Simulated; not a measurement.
# Sn3As2: a trial structure relaxed

Where does Sn3As2 go from the start given, Ga3Ni2 type (P-3m1, No. 164)?

Method: DFT PBE, scalar-relativistic, plane waves, PAW.

## 1. Starting point

It takes space group P-3m1 (No. 164, trigonal). The conventional cell has a = 4.778 Å, b = 4.778 Å, c = 5.769 Å, α = 90.00°, β = 90.00°, γ = 120.00°. Sn (site symmetry -3m) is surrounded by 6 As at 2.87 Å. Around Sn (site symmetry 3m) lie 5 As at 2.81 to 3.08 Å and 3 Sn at 3.11 Å. As (site symmetry 3m) is surrounded by 8 Sn at 2.81 to 3.08 Å.

Structure file:

```
CELL_PARAMETERS angstrom
4.77771 0.00000 0.00000
-2.38886 4.13762 0.00000
0.00000 0.00000 5.76865
ATOMIC_POSITIONS crystal
Sn 0.00000 0.00000 0.00000
Sn 0.33333 0.66667 0.62500
Sn 0.66667 0.33333 0.37500
As 0.33333 0.66667 0.13800
As 0.66667 0.33333 0.86200
```

## 2. Quick check of gap, pressure and forces

input.yaml reads:

```yaml
crystal:
  lattice:
    - [4.7777147028, 0.0, 0.0]
    - [-2.3888573514, 4.1376223047, 0.0]
    - [0.0, 0.0, 5.7686499022]
  atoms:
    - { symbol: Sn, position: [0.0, 0.0, 0.0] }
    - { symbol: Sn, position: [0.3333333333, 0.6666666667, 0.625] }
    - { symbol: Sn, position: [0.6666666667, 0.3333333333, 0.375] }
    - { symbol: As, position: [0.3333333333, 0.6666666667, 0.138] }
    - { symbol: As, position: [0.6666666667, 0.3333333333, 0.862] }
basis:
  ecutwfc: 420
kpoints:
  mp_grid: { grid: [6, 6, 4] }
hamiltonian:
  xc: pbe
scf:
  occupations: { method: gaussian, width: 0.1 }
  lower_state_search: "off"
output:
  forces: true
  stress: true
  eigenvalues: true
```

On the command line:

```sh
dft run input.yaml --threads 1 --pin off --max-ram 2560MiB --backend cpu --events-out ev --progress --plain --runs-dir out
```

Output, cut to the lines that bear on the results:

```text
[...]
SCF converged after 7 iterations
Free energy (F): -27783.205929 eV
[...]
E sigma→0 (E₀):  -27783.198919 eV
Entropy (-TS):   -0.014022 eV (-2.804 meV/atom)
Fermi energy:    12.183528 eV
[...]
--- Forces (eV/Å), atoms counted from 1 ---
  atom   1  Sn     0.00000000    -0.00000000     0.00000000
  atom   2  Sn     0.00000000     0.00000000     0.18597726
  atom   3  Sn     0.00000000    -0.00000000    -0.18597726
  atom   4  As     0.00000000     0.00000000     0.48311133
  atom   5  As    -0.00000000    -0.00000000    -0.48311133
[...]
--- Stress (GPa, compression-positive) ---
       10.926739      -0.000000       0.000000
        0.000000      10.926739      -0.000000
        0.000000      -0.000000      11.651642
  P = ⅓ Tr σ = 11.1684 GPa (111.684 kbar)
--- Band table (eV; the first three rows and the last of 24) ---
[...]
```

It took 28 s on 1 thread of Intel Xeon at 2.50GHz (Skylake/Cascade Lake), shared host; peak memory 0.44 GiB.

Read-out: pressure 11.2 GPa, largest force 0.48 eV/Å, gap on this mesh none (metal). With stress or forces this large, a rough relaxation on a coarse mesh goes ahead of the careful one.

## 3. A loose first relaxation

Changes to input.yaml since step 2:

```diff
@@ -24 +24,6 @@
   eigenvalues: true
+relax:
+  adjacent_minimum: "off"
+  f_tol: 0.04
+  max_steps: 70
+  cell: { stress_tol: 0.4 }
```

On the command line:

```sh
dft run input.yaml --threads 1 --pin off --max-ram 2560MiB --backend cpu --events-out ev --progress --plain --runs-dir out
```

Output:

```text
Warning: RAYON_NUM_THREADS=1 ignored (pool sized by the plan → 1); use --threads N
Engine: dft, x86_64-unknown-linux-gnu
Pseudopotentials: kind: paw
Pseudopotential: Sn, paw, valence charge 14, recommended cutoff 420 eV (normal), Sn.paw
Pseudopotential: As, paw, valence charge 15, recommended cutoff 420 eV (normal), As.paw
Functional definition: PBE
  parameter kappa = 0.804
  parameter beta = 0.06672455060314922
  exchange = pbe_x(kappa = kappa, mu = beta*pi^2/3)
  correlation = pbe_c(beta = beta)
Crystal: 5 atoms, lattice volume = 114.037 Å³
Basis set: ecut = 420 eV, 2221 PW (Γ), exchange–correlation on 64×64×80 points (8 copies of the dense FFT grid, shifted against one another)
Bands: 44, of which v1, the nominal top of the filled ones, is band 36 counted from 1 (35 counted from 0)
Symmetry: 12 space group operations
Space group: P-3m1 (ITA 164), of the structure as read, at distance tolerance 4.8e-5 Å
k-points: 24 of 144
Non-local potential: Sn, projectors of the file, l = 0: 2, l = 1: 2, l = 2: 2, l = 3: 2
Non-local potential: As, projectors of the file, l = 0: 2, l = 1: 2, l = 2: 3, l = 3: 1
PAW form: soft (Blöchl's): semilocal exchange-correlation on the pseudo side does not see the compensation charge
PAW one-centre angular grid: Sn, 590 points (default); XC on 64 Gauss nodes
PAW one-centre angular grid: As, 590 points (default); XC on 64 Gauss nodes
Initial density: superposition of atomic densities (neutral atoms: chi_scale 0, normalization atom), corrected by the library's trained network
Initial wavefunctions: pseudopotential atomic-orbital guess
Functional: x = pbe(κ = 0.804, μ = 0.2195149727645171), c = pbe(β = 0.06672455060314922)
SCF iter   1: F=—  HF=-27783.210549 eV  |F-HF|=—  |Δ(HF+E_count)|=         —  Δρ=2.38e-3  dr2=1.36e-2  ethr=1.77e-3  ⟨swp⟩=6.9  Hψ=4246  notcnv=0  defer=1
preconditioner: auto → LDOS  [metal: Δε(μ)=0.081 eV  Ē_g=17.816 eV  σ=0.100 eV  W_gap=0.38  n_scr=22 (ndim 8)  ℏωp=25.1 eV  f_vac=0.016  D(μ)=2.80/eV (n_scr^D=20)  β→1.0]
SCF iter   2: F=—  HF=-27783.206674 eV  |F-HF|=—  |Δ(HF+E_count)|=   3.87e-3  Δρ=1.32e-3  dr2=1.56e-3  ethr=1.89e-5  ⟨swp⟩=2.0  Hψ=1877  notcnv=0  defer=1
SCF iter   3: F=—  HF=-27783.206079 eV  |F-HF|=—  |Δ(HF+E_count)|=   5.95e-4  Δρ=5.10e-4  dr2=3.23e-4  ethr=2.17e-6  ⟨swp⟩=2.0  Hψ=1631  notcnv=0  defer=1
SCF iter   4: F=—  HF=-27783.205946 eV  |F-HF|=—  |Δ(HF+E_count)|=   1.33e-4  Δρ=1.80e-4  dr2=4.98e-5  ethr=4.49e-7  ⟨swp⟩=2.0  Hψ=1623  notcnv=0  defer=1
SCF iter   5: F=—  HF=-27783.205932 eV  |F-HF|=—  |Δ(HF+E_count)|=   1.34e-5  Δρ=6.99e-5  dr2=8.90e-6  ethr=6.92e-8  ⟨swp⟩=2.0  Hψ=1631  notcnv=0  defer=1
SCF iter   6: F=—  HF=-27783.205929 eV  |F-HF|=—  |Δ(HF+E_count)|=   2.94e-6  Δρ=9.80e-6  dr2=1.67e-7  ethr=1.24e-8  ⟨swp⟩=2.0  Hψ=1633  notcnv=0  defer=1
SCF iter   7: F=-27783.205929 eV  HF=-27783.205929 eV  |F-HF|=5.78e-9  |Δ(HF+E_count)|=   2.55e-8  Δρ=2.03e-6  dr2=8.83e-9  ethr=1.39e-10  ⟨swp⟩=9.4  Hψ=4722  notcnv=0
SCF 1 converged in 7 iterations: F = -27783.205929 eV  dr2 = 8.83e-9
relax step   1: F+E_penalty+E_count = -27783.20592946 eV  Δ(F+E_penalty+E_count) = +0.000e0 eV  max|allowed force component| = 4.831e-1 eV/Å  Δτ_max = 0.0000 Å  P = +11.168 GPa  Ω = 114.037 Å³  (7 SCF iters, dr2 threshold 1.00e-7 eV, accepted)
Crystal: 5 atoms, lattice volume = 131.613 Å³
Basis set: ecut = 420 eV, 2595 PW (Γ), exchange–correlation on 64×64×80 points (8 copies of the dense FFT grid, shifted against one another)
Initial density: handed on by an earlier stage of this run
Initial wavefunctions: those handed on with the density
iter 1 solved again at ethr=6.15e-5 eV; its pass at ethr=3.10e-3 eV (dr2=4.43e-2 eV) is discarded
SCF iter   1: F=—  HF=-27783.914584 eV  |F-HF|=—  |Δ(HF+E_count)|=         —  Δρ=4.52e-3  dr2=4.28e-2  ethr=6.15e-5  ⟨swp⟩=1.9  Hψ=6374  notcnv=0
preconditioner: auto → LDOS  [metal: Δε(μ)=0.054 eV  Ē_g=17.256 eV  σ=0.100 eV  W_gap=0.28  n_scr=22 (ndim 8)  ℏωp=23.3 eV  f_vac=0.036  D(μ)=2.37/eV (n_scr^D=20)  β→1.0]
SCF iter   2: F=—  HF=-27783.911179 eV  |F-HF|=—  |Δ(HF+E_count)|=   3.41e-3  Δρ=1.86e-3  dr2=9.67e-3  ethr=5.95e-5  ⟨swp⟩=2.5  Hψ=1966  notcnv=0
SCF iter   3: F=—  HF=-27783.909445 eV  |F-HF|=—  |Δ(HF+E_count)|=   1.73e-3  Δρ=8.47e-4  dr2=1.78e-3  ethr=1.34e-5  ⟨swp⟩=2.0  Hψ=1686  notcnv=0
SCF iter   4: F=—  HF=-27783.909063 eV  |F-HF|=—  |Δ(HF+E_count)|=   3.82e-4  Δρ=2.06e-4  dr2=9.77e-5  ethr=2.47e-6  ⟨swp⟩=2.0  Hψ=1682  notcnv=0
SCF iter   5: F=—  HF=-27783.909063 eV  |F-HF|=—  |Δ(HF+E_count)|=   1.76e-7  Δρ=5.92e-5  dr2=5.52e-6  ethr=1.36e-7  ⟨swp⟩=2.0  Hψ=1924  notcnv=0
SCF iter   6: F=-27783.909062 eV  HF=-27783.909062 eV  |F-HF|=3.47e-9  |Δ(HF+E_count)|=   1.53e-6  Δρ=1.33e-5  dr2=2.97e-7  ethr=6.94e-10  ⟨swp⟩=5.7  Hψ=5716  notcnv=0
SCF 2 converged in 6 iterations: F = -27783.909062 eV  dr2 = 2.97e-7
relax step   2: F+E_penalty+E_count = -27783.90906179 eV  Δ(F+E_penalty+E_count) = -7.031e-1 eV  max|allowed force component| = 7.863e-1 eV/Å  Δτ_max = 0.0776 Å  P = +0.939 GPa  Ω = 131.613 Å³  energy of the carried Pulay correction = -4.303e-3 eV  (6 SCF iters, dr2 threshold 5.00e-7 eV, accepted)
Crystal: 5 atoms, lattice volume = 138.930 Å³
Basis set: ecut = 420 eV, 2775 PW (Γ), exchange–correlation on 64×64×80 points (8 copies of the dense FFT grid, shifted against one another)
iter 1 solved again at ethr=1.07e-4 eV; its pass at ethr=3.10e-3 eV (dr2=7.71e-2 eV) is discarded
SCF iter   1: F=—  HF=-27784.348352 eV  |F-HF|=—  |Δ(HF+E_count)|=         —  Δρ=6.60e-3  dr2=7.62e-2  ethr=1.07e-4  ⟨swp⟩=2.0  Hψ=6234  notcnv=0
preconditioner: auto → LDOS  [metal: Δε(μ)=0.100 eV  Ē_g=17.169 eV  σ=0.100 eV  W_gap=0.45  n_scr=22 (ndim 8)  ℏωp=22.7 eV  f_vac=0.043  D(μ)=1.90/eV (n_scr^D=8)  β→1.0]
SCF iter   2: F=—  HF=-27784.350461 eV  |F-HF|=—  |Δ(HF+E_count)|=   2.11e-3  Δρ=3.99e-3  dr2=6.92e-2  ethr=1.06e-4  ⟨swp⟩=3.0  Hψ=2299  notcnv=0
SCF iter   3: F=—  HF=-27784.333828 eV  |F-HF|=—  |Δ(HF+E_count)|=   1.66e-2  Δρ=9.65e-4  dr2=2.82e-3  ethr=9.62e-5  ⟨swp⟩=3.2  Hψ=2097  notcnv=0
SCF iter   4: F=—  HF=-27784.333292 eV  |F-HF|=—  |Δ(HF+E_count)|=   5.36e-4  Δρ=2.58e-4  dr2=7.64e-5  ethr=3.92e-6  ⟨swp⟩=2.0  Hψ=1666  notcnv=0
SCF iter   5: F=—  HF=-27784.333283 eV  |F-HF|=—  |Δ(HF+E_count)|=   9.31e-6  Δρ=5.49e-5  dr2=3.32e-6  ethr=1.06e-7  ⟨swp⟩=2.0  Hψ=1836  notcnv=0
SCF iter   6: F=-27784.333286 eV  HF=-27784.333285 eV  |F-HF|=1.88e-7  |Δ(HF+E_count)|=   2.79e-6  Δρ=1.25e-5  dr2=1.83e-7  ethr=6.94e-10  ⟨swp⟩=7.5  Hψ=5053  notcnv=0
SCF 3 converged in 6 iterations: F = -27784.333286 eV  dr2 = 1.83e-7
relax step   3: F+E_penalty+E_count = -27784.33328568 eV  Δ(F+E_penalty+E_count) = -4.242e-1 eV  max|allowed force component| = 7.202e-1 eV/Å  Δτ_max = 0.1950 Å  P = -1.363 GPa  Ω = 138.930 Å³  energy of the carried Pulay correction = -5.919e-3 eV  (6 SCF iters, dr2 threshold 5.00e-7 eV, accepted)
[... 11 lines left out ...]
relax step   4: F+E_penalty+E_count = -27784.56424727 eV  Δ(F+E_penalty+E_count) = -2.310e-1 eV  max|allowed force component| = 1.545e-1 eV/Å  Δτ_max = 0.1977 Å  P = -1.345 GPa  Ω = 140.175 Å³  energy of the carried Pulay correction = -6.185e-3 eV  (6 SCF iters, dr2 threshold 5.00e-7 eV, accepted)
[... 11 lines left out ...]
relax step   5: F+E_penalty+E_count = -27784.57163002 eV  Δ(F+E_penalty+E_count) = -7.383e-3 eV  max|allowed force component| = 1.144e-1 eV/Å  Δτ_max = 0.0445 Å  P = +0.449 GPa  Ω = 135.589 Å³  energy of the carried Pulay correction = -5.193e-3 eV  (6 SCF iters, dr2 threshold 5.00e-7 eV, accepted)
[... 11 lines left out ...]
relax step   6: F+E_penalty+E_count = -27784.59330939 eV  Δ(F+E_penalty+E_count) = -2.168e-2 eV  max|allowed force component| = 4.751e-2 eV/Å  Δτ_max = 0.0669 Å  P = -0.276 GPa  Ω = 137.338 Å³  energy of the carried Pulay correction = -5.575e-3 eV  (6 SCF iters, dr2 threshold 5.00e-7 eV, accepted)
[... 10 lines left out ...]
relax step   7: F+E_penalty+E_count = -27784.59650850 eV  Δ(F+E_penalty+E_count) = -3.199e-3 eV  max|allowed force component| = 2.241e-2 eV/Å  Δτ_max = 0.0188 Å  P = -0.062 GPa  Ω = 136.477 Å³  energy of the carried Pulay correction = -5.388e-3 eV  (6 SCF iters, dr2 threshold 1.41e-7 eV, accepted)
Basis set: ecut = 420 eV, 2715 PW (Γ), exchange–correlation on 72×72×90 points (8 copies of the dense FFT grid, shifted against one another)
Initial wavefunctions: pseudopotential atomic-orbital guess (no wavefunctions were taken with the density)
iter 1 solved again at ethr=1.73e-7 eV; its pass at ethr=3.10e-3 eV (dr2=1.25e-4 eV) is discarded
SCF iter   1: F=—  HF=-27784.602458 eV  |F-HF|=—  |Δ(HF+E_count)|=         —  Δρ=1.71e-4  dr2=4.98e-6  ethr=1.73e-7  ⟨swp⟩=3.0  Hψ=6612  notcnv=0
preconditioner: auto → LDOS  [metal: Δε(μ)=0.060 eV  Ē_g=17.319 eV  σ=0.100 eV  W_gap=0.31  n_scr=22 (ndim 8)  ℏωp=22.9 eV  f_vac=0.047  D(μ)=2.24/eV (n_scr^D=8)  β→1.0]
SCF iter   2: F=—  HF=-27784.602551 eV  |F-HF|=—  |Δ(HF+E_count)|=   9.33e-5  Δρ=4.38e-5  dr2=1.67e-6  ethr=6.92e-9  ⟨swp⟩=2.0  Hψ=1928  notcnv=0
SCF iter   3: F=—  HF=-27784.602550 eV  |F-HF|=—  |Δ(HF+E_count)|=   1.16e-6  Δρ=1.10e-5  dr2=1.06e-7  ethr=2.31e-9  ⟨swp⟩=2.0  Hψ=1927  notcnv=0
SCF iter   4: F=—  HF=-27784.602550 eV  |F-HF|=—  |Δ(HF+E_count)|=   9.42e-9  Δρ=2.23e-6  dr2=5.61e-9  ethr=1.47e-10  ⟨swp⟩=2.0  Hψ=1928  notcnv=0
SCF iter   5: F=-27784.602550 eV  HF=-27784.602550 eV  |F-HF|=1.46e-11  |Δ(HF+E_count)|=  1.89e-10  Δρ=4.03e-7  dr2=1.81e-10  ethr=4.44e-12  ⟨swp⟩=6.5  Hψ=4094  notcnv=0
SCF 8 converged in 5 iterations: F = -27784.602550 eV  dr2 = 1.81e-10
relax step   8: F+E_penalty+E_count = -27784.60255019 eV  Δ(F+E_penalty+E_count) = -6.042e-3 eV  max|allowed force component| = 2.357e-2 eV/Å  Δτ_max = 0.0000 Å  P = -0.040 GPa  Ω = 136.477 Å³  stress off target by 6.64e-2 GPa  SCF on the basis re-selected at this cell (its energy is not comparable with the rows above)  (5 SCF iters)
basis re-selected at this cell: Δ(F+E_penalty+E_count) = -6.042e-3 eV, ΔP = +0.022 GPa vs the last step (what re-selecting the basis moved, of the pressure what is left beyond the Pulay correction that the steps carried, after the strain that the cell walked since its last selection, with what the two solves' SCF thresholds leave and, on support functions, any second-order correction that the steps lacked; it is no measure of the basis error at this ecutwfc). The dense FFT grid was sized anew with the basis: this SCF ran on 36×36×45 points, the steps before it on 32×32×40, so part of this shift can come from that change (see relax.cell in the input reference). This SCF's stress stands 6.64e-2 GPa from its target on what of the cell is left free (relax.cell.stress_tol is 4.00e-1 GPa) and its largest allowed force component is 2.36e-2 eV/Å (relax.f_tol is 4.00e-2 eV/Å): within both
SCF converged after 5 iterations
Free energy (F): -27784.602550 eV
Harris-Foulkes:  -27784.602550 eV  (|F-HF|=1.46e-11)
Internal energy: -27784.591344 eV  (E = F + TS)
E sigma→0 (E₀):  -27784.596947 eV
Entropy (-TS):   -0.011207 eV (-2.241 meV/atom)
Fermi energy:    9.434606 eV
--- Per-component energies (eV) ---
  E_band       = -790.246174
  E_kinetic    = 760.424720
  E_local      = -6494.492697  (includes V_loc(G=0)·N_el)
  E_nonlocal   = -1440.413097
  E_hartree    = 3709.838660
  E_xc         = -1306.584721
  E_vxc        = -446.351859  (∫ρ·V_xc dr)
  E_paw        = -16071.495109  (= ΣΔE_a)
  E_vpaw       = -589.091116  (= ΣTr[D̂ρ^β])
  E_aug_tail   = 0.000015  (compensation charges beyond the density's cutoff)
  E_ewald      = -6941.869115
  E_smearing   = -0.011207  (= −TS)
  E_closure    = 0.000000  (closes the sum)
  Σ components = -27784.602550   (vs F -27784.602550, Δ=0.00e0)
--- Forces (eV/Å), atoms counted from 1 ---
  atom   1  Sn    -0.00000000    -0.00000000     0.00000000
  atom   2  Sn    -0.00000000     0.00000000     0.02356970
  atom   3  Sn     0.00000000     0.00000000    -0.02356970
  atom   4  As    -0.00000000    -0.00000000    -0.01983091
  atom   5  As     0.00000000     0.00000000     0.01983091
  max |Σ_I F_I| component: 1.69e-16 eV/Å
--- Stress (GPa, compression-positive) ---
       -0.027188      -0.000000      -0.000000
       -0.000000      -0.027188       0.000000
       -0.000000       0.000000      -0.066417
  P = ⅓ Tr σ = -0.0403 GPa (-0.403 kbar)
--- Band table (eV; the first three rows and the last of 24) ---
  k-point 0: bands = ["-26.1597", "-26.1597", "-26.1597", "-26.1597", "-26.1286", "-26.1286", "-26.1279", "-26.1279", "-26.1209", "-26.1207", "-12.2102", "-12.2102", "-12.2010", "-12.1691", "-12.1691", "-12.0910", "-12.0763", "-12.0763", "-12.0621", "-12.0621", "-12.0548", "-12.0539", "-12.0539", "-12.0391", "-12.0391", "-2.9495", "-1.0254", "2.5468", "3.7245", "4.3837", "6.3523", "6.3523", "7.3934", "7.3934", "7.6590", "8.1802", "8.9776", "8.9776", "10.8009", "11.4385", "11.4385", "13.3733", "13.3733", "14.1607"]
  k-point 1: bands = ["-26.1597", "-26.1597", "-26.1597", "-26.1597", "-26.1285", "-26.1285", "-26.1279", "-26.1279", "-26.1209", "-26.1207", "-12.2078", "-12.2078", "-12.2014", "-12.1692", "-12.1692", "-12.0883", "-12.0769", "-12.0769", "-12.0734", "-12.0734", "-12.0564", "-12.0562", "-12.0562", "-12.0274", "-12.0274", "-2.7591", "-1.4525", "2.7214", "3.9795", "4.4091", "6.5235", "6.5235", "7.3518", "7.3669", "7.3669", "8.6582", "8.6582", "9.0132", "10.6118", "10.9758", "10.9758", "12.0180", "14.0285", "14.0285"]
  k-point 2: bands = ["-26.1597", "-26.1597", "-26.1597", "-26.1597", "-26.1284", "-26.1284", "-26.1280", "-26.1280", "-26.1209", "-26.1207", "-12.2054", "-12.2054", "-12.2017", "-12.1692", "-12.1692", "-12.0866", "-12.0866", "-12.0853", "-12.0711", "-12.0711", "-12.0585", "-12.0583", "-12.0583", "-12.0204", "-12.0204", "-2.2982", "-2.1131", "3.0831", "3.4432", "5.1535", "6.8352", "6.8352", "7.1716", "7.1716", "7.5947", "8.4267", "8.4267", "8.4605", "10.5888", "10.5888", "11.1106", "12.0936", "12.4910", "15.0759"]
  k-point 23: bands = ["-26.1598", "-26.1597", "-26.1597", "-26.1596", "-26.1285", "-26.1282", "-26.1282", "-26.1280", "-26.1207", "-26.1207", "-12.1990", "-12.1990", "-12.1973", "-12.1635", "-12.1635", "-12.0837", "-12.0781", "-12.0781", "-12.0698", "-12.0616", "-12.0616", "-12.0610", "-12.0517", "-12.0517", "-12.0418", "-1.3067", "-1.3067", "1.6299", "1.6299", "1.8666", "4.8732", "8.0886", "8.0886", "8.3424", "8.8243", "8.8243", "10.5116", "10.5116", "11.0285", "11.0285", "11.1202", "12.8020", "14.3647", "14.8605"]
--- Relaxed structure (7 steps of the walk, 7 accepted, 1 SCFs on fresh bases) ---
  F+E_penalty+E_count = -27784.60255019 eV   max|allowed force component| = 2.357e-2 eV/Å   (the final SCF, on the basis selected at the relaxed cell)
  cell:  # Å, volume = 136.4773 Å³
    - [5.00764966617455, -1.0989615817295081e-32, 4.863282221562254e-17]
    - [-2.503824833087275, 4.3367518241598235, -3.2577813595805867e-18]
    - [5.871964790029498e-17, 2.935982395014751e-17, 6.2843739917946015]
  atoms:
    - { symbol: Sn, position: [-1.278550347350275e-34, 5.837741970439938e-35, 1.9245803497309643e-18] }
    - { symbol: Sn, position: [0.3333333333333333, 0.6666666666666666, 0.684080984630435] }
    - { symbol: Sn, position: [0.6666666666666666, 0.3333333333333333, 0.3159190153695651] }
    - { symbol: As, position: [0.3333333333333333, 0.6666666666666666, 0.2240365350160772] }
    - { symbol: As, position: [0.6666666666666666, 0.3333333333333333, 0.775963464983923] }
```

It took 2.4 min on 1 thread of Intel Xeon at 2.50GHz (Skylake/Cascade Lake), shared host; peak memory 0.48 GiB.

Step by step:

| step | energy from step 1 (eV/cell) | largest force component (eV/Å) | pressure (GPa) | volume (Å³) |
| --- | --- | --- | --- | --- |
| 1 | 0.0000 | 0.4831 | 11.17 | 114.04 |
| 2 | -0.7031 | 0.7863 | 0.94 | 131.61 |
| 3 | -1.1274 | 0.7202 | -1.36 | 138.93 |
| 4 | -1.3583 | 0.1545 | -1.34 | 140.17 |
| 5 | -1.3657 | 0.1144 | 0.45 | 135.59 |
| 6 | -1.3874 | 0.0475 | -0.28 | 137.34 |
| 7 | -1.3906 | 0.0224 | -0.06 | 136.48 |
| 8 | -1.3966 | 0.0236 | -0.04 | 136.48 |

Step 1 is the start. Step 8 repeats the geometry before it on a plane-wave basis chosen anew for that cell, so its energy need not be comparable with the rows above.

|  | before | after | change |
| --- | --- | --- | --- |
| a (Å) | 4.778 | 5.008 | +4.8 % |
| b (Å) | 4.778 | 5.008 | +4.8 % |
| c (Å) | 5.769 | 6.284 | +8.9 % |
| volume (Å³/atom) | 22.81 | 27.30 | +19.7 % |
| shortest distance (Å) | 2.809 | 2.891 | +2.9 % |
| space group (0.01 Å) | P-3m1 | P-3m1 | same |

The run keeps the 12 symmetry operations of the start, so it could not have lowered the symmetry.

(Part 1 of 2 ends here.)
